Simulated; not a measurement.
# Sn2As: one candidate structure, part 3 of 3

Where does Sn2As go from the start given, Fe2P type (P-62m, No. 189)?

DFT PBE, scalar-relativistic, plane waves, PAW. The steps go on from the part before.

## Step 5: A further run, with the input changed

File input.yaml:

```yaml
crystal:
  lattice:
    - [5.73443727, 0.0, 0.0]
    - [-2.86721864, 4.96616836, 0.0]
    - [0.0, 0.0, 2.80349407]
  atoms:
    - { symbol: Sn, position: [0.2683584791, 0.0, 0.0] }
    - { symbol: Sn, position: [0.7316415209, 0.7316415209, 0.0] }
    - { symbol: Sn, position: [0.0, 0.2683584791, 0.0] }
    - { symbol: Sn, position: [0.5865354709, 0.0, 0.5] }
    - { symbol: Sn, position: [0.4134645291, 0.4134645291, 0.5] }
    - { symbol: Sn, position: [0.0, 0.5865354709, 0.5] }
    - { symbol: As, position: [0.3333333333, 0.6666666667, 0.0] }
    - { symbol: As, position: [0.6666666667, 0.3333333333, 0.0] }
    - { symbol: As, position: [0.0, 0.0, 0.5] }
basis:
  ecutwfc: 420
kpoints:
  mp_grid: { grid: [6, 6, 10] }
hamiltonian:
  xc: pbe
scf:
  occupations: { method: gaussian, width: 0.1 }
  max_iter: 75
output:
  forces: true
  eigenvalues: true
  stress: true
```

Command:

```sh
$ dft run input.yaml --threads 1 --pin off --max-ram 2560MiB --backend cpu --events-out ev --progress --plain --runs-dir out
```

The log of the run, shortened:

```text
Warning: RAYON_NUM_THREADS=1 ignored (pool sized by the plan → 1); use --threads N
[...]
Pseudopotentials: kind: paw
Pseudopotential: Sn, paw, valence charge 14, recommended cutoff 420 eV (normal), Sn.paw
Pseudopotential: As, paw, valence charge 15, recommended cutoff 420 eV (normal), As.paw
Functional definition: PBE
[...]
Crystal: 9 atoms, lattice volume = 79.838 Å³
[...]
  atom   5  Sn    -2.39162578    -4.14241737     0.00000000
  atom   6  Sn    -2.39162578     4.14241736     0.00000000
  atom   7  As    -0.00000000     0.00000000     0.00000000
  atom   8  As    -0.00000000     0.00000000     0.00000000
[...]
--- Stress (GPa, compression-positive) ---
      688.838562       0.000000       0.000000
        0.000000     688.838562       0.000000
        0.000000       0.000000     606.589884
  P = ⅓ Tr σ = 661.4223 GPa (6614.223 kbar)
--- Band table (eV; the first three rows and the last of 42) ---
[...]
```

It took 2 min on 1 thread of an x86-64 CPU, shared host; peak memory 0.5 GiB.

## Step 6: Checking the result

The run converged and reported no error. It gives a pressure of 661 GPa and a largest force of 4.8 eV/Å, far from the sound run.

The structure is squeezed far below its natural size. The shortest distance in the input is 2.08 Å, between atoms 1 (Sn) and 9 (As).

The cure: use the intended lattice or bond lengths.

```csv
run,ending,energy change,pressure (GPa),gap (eV),force (eV/Å),cycles,time
step 4,converged,0,0.0,0.00,0.00,-,16 min
altered,converged,+12.83 eV/atom,661.4,0.00,4.78,9,2 min
```

Changing the structure moves the energy by +12.83 eV/atom, and the pressure goes from 0.0 to 661.4 GPa and the largest force goes from 0.00 to 4.78 eV/Å.

## Step 7: Results

The summary covers parts 1 to 3. Changes of volume or cell count from the first structure of part 1.

Formation energies count from the elements, computed with the same settings in runs not shown here.

```
                          quantity                                                                       value
                              cell  a = 8.192 Å, b = 8.192 Å, c = 4.005 Å, α = 90.00°, β = 90.00°, γ = 120.00°
                       space group                                                             P-62m (No. 189)
                            volume                                                               25.86 Å³/atom
                   gap on the mesh                                                                none (metal)
formation energy from the elements                                                              +0.112 eV/atom
```

The space group stayed P-62m, and from the first guess the volume went from 20.81 to 25.86 Å³/atom. The formation energy of +0.11 eV/atom is positive, so the elements lie lower than this structure; another structure of the compound can lie lower.
